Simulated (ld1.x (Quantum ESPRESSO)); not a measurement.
# Astatine: generating and testing a PAW potential

Do these settings give a usable potential? It is generated, then checked for transferability, scattering, ghosts and hardness.

Program: ld1.x (Quantum ESPRESSO) 7.5. Reference atom: PBEsol, scalar-relativistic, spherical and spin-unpolarised. All values are calculated.

## 1. The atom and the settings

Typed settings, in words:

```
element                 : astatine (At, Z = 85)
type                    : PAW
frozen core             : [Kr] 4d10 4f14
valence charge          : 25
reference configuration : 5s2 5p6 5d10 6s2 6p5
partial waves           : 5s (bound): rcut 1.20, rcutus 1.40 bohr; 6s (bound): rcut 1.20, rcutus 1.40 bohr; 5p (bound): rcut 1.15, rcutus 1.30 bohr; 6p (bound): rcut 1.15, rcutus 1.30 bohr; 5d (bound): rcut 1.00, rcutus 1.30 bohr; 5d channel at -1.65 Ry: rcut 1.00, rcutus 1.30 bohr; 5f channel at 0.3 Ry: rcut 1.30, rcutus 1.60 bohr; 5f channel at 2.25 Ry: rcut 1.30, rcutus 1.60 bohr
local potential         : all-electron potential smoothed inside 1.10 bohr (lloc = -1)
core correction         : Bessel-smoothed model core inside 1.35 bohr
augmentation charge     : PSQ, radius 0.75 bohr
```

The nodes and maxima of the atom's own shells, from an earlier all-electron run, set the scale for the radii.

All-electron outer shells of the reference configuration (PBEsol, scalar-relativistic, ld1.x):

```json
{"shell": "4d", "level (eV)": "-488.49", "outermost node (bohr)": "0.18", "outermost maximum (bohr)": "0.37"}
{"shell": "4f", "level (eV)": "-194.53", "outermost node (bohr)": "–", "outermost maximum (bohr)": "0.33"}
{"shell": "5s", "level (eV)": "-186.52", "outermost node (bohr)": "0.43", "outermost maximum (bohr)": "0.74"}
{"shell": "5p", "level (eV)": "-116.78", "outermost node (bohr)": "0.46", "outermost maximum (bohr)": "0.81"}
{"shell": "5d", "level (eV)": "-39.60", "outermost node (bohr)": "0.49", "outermost maximum (bohr)": "0.97"}
{"shell": "6s", "level (eV)": "-19.43", "outermost node (bohr)": "0.93", "outermost maximum (bohr)": "1.70"}
{"shell": "6p", "level (eV)": "-6.69", "outermost node (bohr)": "1.07", "outermost maximum (bohr)": "2.16"}
```

## 2. Generation

At.in reads:

```
 &input
   title='At', zed=85., rel=1, dft='PBESOL', iswitch=3,
   config='[Xe] 4f14 5d10 5f-2 6s2 6p5',
   nld=4, rlderiv=1.75, eminld=-16.0, emaxld=5.0, deld=0.04
 /
 &inputp
   pseudotype=3, lpaw=.true., tm=.true., lloc=-1, rcloc=1.10,
   nlcc=.true., new_core_ps=.true., rcore=1.35,
   which_augfun='PSQ', rmatch_augfun=0.75,
   file_pseudopw='At.UPF', file_wfcaegen='ae.wfc', file_wfcncgen='nc.wfc', file_beta='beta', file_chi='chi', file_wfcusgen='us.wfc'
 /
8
5S  1  0   2.00   0.00  1.20  1.40  0.0
6S  2  0   2.00   0.00  1.20  1.40  0.0
5P  2  1   6.00   0.00  1.15  1.30  0.0
6P  3  1   5.00   0.00  1.15  1.30  0.0
5D  3  2  10.00   0.00  1.00  1.30  0.0
5D  3  2   0.00  -1.65  1.00  1.30  0.0
5F  4  3  -2.00   0.30  1.30  1.60  0.0
5F  4  3  -2.00   2.25  1.30  1.60  0.0
 &test
   configts(1)='5s2 5p6 5d10 6s2 6p5'
 /
```

Run with:

```console
ld1.x < At.in > At.out
```

Output in At.out (without the banner and most projector matrices):

```text
     Program LD1 v.7.5
     --------------------------- All-electron run ----------------------------

     At
     scalar relativistic calculation

     atomic number is 85.00
     dft =PBESOL   lsd =0 sic =0 latt =0  beta=0.20 tr2=1.0E-14
     Exchange-correlation= PBESOL
                           (   1   4  10   8   0   0   0)
     mesh =1285 r(mesh) = 100.21809 a.u. xmin = -7.00 dx = 0.01250
     1 Ry =  13.60569312 eV, c = 137.03599908

     n l     nl                  e(Ry)          e(Ha)          e(eV)
     1 0     1S 1( 2.00)     -7049.4427     -3524.7214    -95912.5543
     2 0     2S 1( 2.00)     -1278.0013      -639.0006    -17388.0934
     2 1     2P 1( 6.00)     -1086.6830      -543.3415    -14785.0760
     3 0     3S 1( 2.00)      -311.8023      -155.9012     -4242.2871
     3 1     3P 1( 6.00)      -257.5486      -128.7743     -3504.1267
     4 0     4S 1( 2.00)       -73.4093       -36.7046      -998.7842
     4 1     4P 1( 6.00)       -55.6473       -27.8237      -757.1203
     3 2     3D 1(10.00)      -204.8245      -102.4123     -2786.7799
     5 0     5S 1( 2.00)       -13.7091        -6.8546      -186.5224
     5 1     5P 1( 6.00)        -8.5830        -4.2915      -116.7780
     4 2     4D 1(10.00)       -35.9031       -17.9515      -488.4862
     4 3     4F 1(14.00)       -14.2974        -7.1487      -194.5256
     5 2     5D 1(10.00)        -2.9104        -1.4552       -39.5984
     6 0     6S 1( 2.00)        -1.4284        -0.7142       -19.4349
     6 1     6P 1( 5.00)        -0.4919        -0.2459        -6.6926

     final scf error:  9.3E-16 reached in  26 iterations

     Etot =  -45723.986014 Ry,  -22861.993007 Ha, -622106.522073 eV

     Ekin =   52269.747778 Ry,   26134.873889 Ha,  711166.147889 eV
     Encl = -114619.253969 Ry,  -57309.626984 Ha,-1559474.395487 eV
     Eh   =   17435.968351 Ry,    8717.984175 Ha,  237228.434682 eV
     Exc  =    -810.448175 Ry,    -405.224087 Ha,  -11026.709157 eV

     normalization and overlap integrals

     s(1S/1S) =  1.000000  <r> =   0.0153  <r2> =    0.0003  r(max) =   0.0093
     s(2S/2S) =  1.000000  <r> =   0.0643  <r2> =    0.0049  r(max) =   0.0541
     s(2P/2P) =  1.000000  <r> =   0.0588  <r2> =    0.0042  r(max) =   0.0454
     s(3S/3S) =  1.000000  <r> =   0.1659  <r2> =    0.0315  r(max) =   0.1526
     s(3P/3P) =  1.000000  <r> =   0.1685  <r2> =    0.0330  r(max) =   0.1545
     s(4S/4S) =  1.000000  <r> =   0.3633  <r2> =    0.1489  r(max) =   0.3438
     s(4P/4P) =  1.000000  <r> =   0.3886  <r2> =    0.1714  r(max) =   0.3614
     s(3D/3D) =  1.000000  <r> =   0.1528  <r2> =    0.0273  r(max) =   0.1249
     s(5S/5S) =  1.000000  <r> =   0.7883  <r2> =    0.6953  r(max) =   0.7370
     s(5P/5P) =  1.000000  <r> =   0.8950  <r2> =    0.9012  r(max) =   0.8145
     s(4D/4D) =  1.000000  <r> =   0.4065  <r2> =    0.1905  r(max) =   0.3706
     s(4F/4F) =  1.000000  <r> =   0.4178  <r2> =    0.2072  r(max) =   0.3270
     s(5D/5D) =  1.000000  <r> =   1.1231  <r2> =    1.4490  r(max) =   0.9703
     s(6S/6S) =  1.000000  <r> =   1.9516  <r2> =    4.2950  r(max) =   1.7029
     s(6P/6P) =  1.000000  <r> =   2.6279  <r2> =    7.9396  r(max) =   2.1594

     ------------------------ End of All-electron run ------------------------

     --------------------- Generating PAW atomic setup --------------------

      Generating local potential from pseudized AE potential:
      Matching radius rcloc =   1.1000

      Local pseudo, rcloc= 1.113 Estimated cut-off energy=    20.21 Ry

      Computing core charge for nlcc:

       r > 1.36 : true rho core
      Core charge pseudized with two Bessel functions
      Integrated core pseudo-charge :   0.79
      Wfc-us  5S rcutus= 1.394  Estimated cut-off energy=    29.74 Ry
      Wfc-us  6S rcutus= 1.394  Estimated cut-off energy=    60.40 Ry
      Wfc-us  5P rcutus= 1.293  Estimated cut-off energy=    50.97 Ry
      Wfc-us  6P rcutus= 1.293  Estimated cut-off energy=    91.89 Ry
      Wfc-us  5D rcutus= 1.293  Estimated cut-off energy=    69.68 Ry
      Wfc-us  5D rcutus= 1.293  Estimated cut-off energy=    74.11 Ry
      Wfc-us  5F rcutus= 1.620  Estimated cut-off energy=    55.81 Ry
      Wfc-us  5F rcutus= 1.620  Estimated cut-off energy=    59.30 Ry

     Required augmentation: PSQ   radius:    0.750000

     Q pseudized with Bessel functions
     Expected ecutrho=    1236.9039 due to l1=  3   l2=  3

     Estimated PAW energy =-1284.642886 Ryd

     The PAW screened D coefficients
    28.99071    23.73769     0.00000     0.00000     0.00000     0.00000
     0.00000     0.00000
    23.73769    17.25172     0.00000     0.00000     0.00000     0.00000
     0.00000     0.00000
     0.00000     0.00000     9.97188     5.62732     0.00000     0.00000
     0.00000     0.00000
     0.00000     0.00000     5.62732     2.61252     0.00000     0.00000
     0.00000     0.00000
     0.00000     0.00000     0.00000     0.00000     2.37238     1.50171
     0.00000     0.00000
     0.00000     0.00000     0.00000     0.00000     1.50171     0.95539
     0.00000     0.00000
     0.00000     0.00000     0.00000     0.00000     0.00000     0.00000
     0.07422     0.09231
     0.00000     0.00000     0.00000     0.00000     0.00000     0.00000
     0.09231     0.13508

     The PAW descreened D coefficients (US)
     6.10696    -0.98223     0.00000     0.00000     0.00000     0.00000
     0.00000     0.00000
    -0.98223    -3.95439     0.00000     0.00000     0.00000     0.00000
     0.00000     0.00000
     0.00000     0.00000     3.21174    -0.62703     0.00000     0.00000
     0.00000     0.00000
     0.00000     0.00000    -0.62703    -1.48118     0.00000     0.00000
     0.00000     0.00000
     0.00000     0.00000     0.00000     0.00000     2.69264     1.75771
     0.00000     0.00000
     0.00000     0.00000     0.00000     0.00000     1.75771     1.15225
     0.00000     0.00000
     0.00000     0.00000     0.00000     0.00000     0.00000     0.00000
     0.59391     0.86530
     0.00000     0.00000     0.00000     0.00000     0.00000     0.00000
     0.86530     1.25286

     ------------------- End of pseudopotential generation -------------------

     [... the all-electron block is printed once more ...]


     Computing logarithmic derivative in   1.75702
     Computing logarithmic derivative in   1.75702
     Computing the partial wave expansion
     R is outside the sphere for l=    0 j= 0.00
     R is outside the sphere for l=    0 j= 0.00
     R is outside the sphere for l=    1 j= 0.00
     R is outside the sphere for l=    1 j= 0.00
     R is outside the sphere for l=    2 j= 0.00
     R is outside the sphere for l=    2 j= 0.00
     R is outside the sphere for l=    3 j= 0.00
     R is outside the sphere for l=    3 j= 0.00

     ---------------------- Testing the pseudopotential ----------------------

     At
     scalar relativistic calculation

     atomic number is 85.00   valence charge is 25.00
     dft = SLA  PW   PSX  PSC   lsd =0 sic =0 latt =0  beta=0.20 tr2=1.0E-14
     mesh =1285 r(mesh) = 100.21809 xmin = -7.00 dx = 0.01250

     n l     nl             e AE (Ry)        e PS (Ry)    De AE-PS (Ry)
     1 0     5S   1( 2.00)      -13.70915      -13.70894       -0.00021
     2 1     5P   1( 6.00)       -8.58303       -8.58264       -0.00038
     3 2     5D   1(10.00)       -2.91043       -2.91014       -0.00029
     2 0     6S   1( 2.00)       -1.42844       -1.42837       -0.00007
     3 1     6P   1( 5.00)       -0.49190       -0.49184       -0.00005

     eps = 6.0E-15  iter = 22

     Etot =  -45723.986014 Ry,  -22861.993007 Ha, -622106.522073 eV
     Etotps = -1284.642991 Ry,    -642.321495 Ha,  -17478.458304 eV

     Ekin =     824.989593 Ry,     412.494797 Ha,   11224.555233 eV
     Encl =   -1725.604176 Ry,    -862.802088 Ha,  -23478.040869 eV
     Ehrt =     426.419105 Ry,     213.209552 Ha,    5801.727481 eV
     Ecxc =    -810.447513 Ry,    -405.223756 Ha,  -11026.700148 eV
     (Ecc =      -0.771911 Ry,      -0.385955 Ha,     -10.502381 eV)

     ---------------------- End of pseudopotential test ----------------------
```

Run time: 2.5 s. Hardware: 1 thread of Neoverse-V2, shared host. (Generation and the later configuration tests together.)

Partial waves on a coarse radial grid (AE all-electron, PS pseudo):

```
r (bohr)    6s AE    6s PS
   0.080   0.0596   0.3299
   0.160   0.1131   0.6282
   0.240  -0.2338   0.8672
   0.320  -0.2622   1.0270
   0.400  -0.0359   1.0971
   0.480   0.2237   1.0775
   0.560   0.3933   0.9777
   0.640   0.4428   0.8147
   0.720   0.3899   0.6099
   0.800   0.2672   0.3851
   0.880   0.1069   0.1603
   0.960  -0.0659  -0.0492
   1.040  -0.2334  -0.2341
   1.120  -0.3850  -0.3906
   1.200  -0.5152  -0.5193
   1.280  -0.6217  -0.6230
   1.360  -0.7048  -0.7049
   1.440  -0.7661  -0.7661
   1.520  -0.8081  -0.8081
   1.600  -0.8332  -0.8332
   1.680  -0.8439  -0.8439
   1.760  -0.8428  -0.8428
   1.840  -0.8321  -0.8321
   1.920  -0.8138  -0.8138
   2.000  -0.7897  -0.7897
   2.080  -0.7611  -0.7611
```

(Continued in part 2 of 2.)
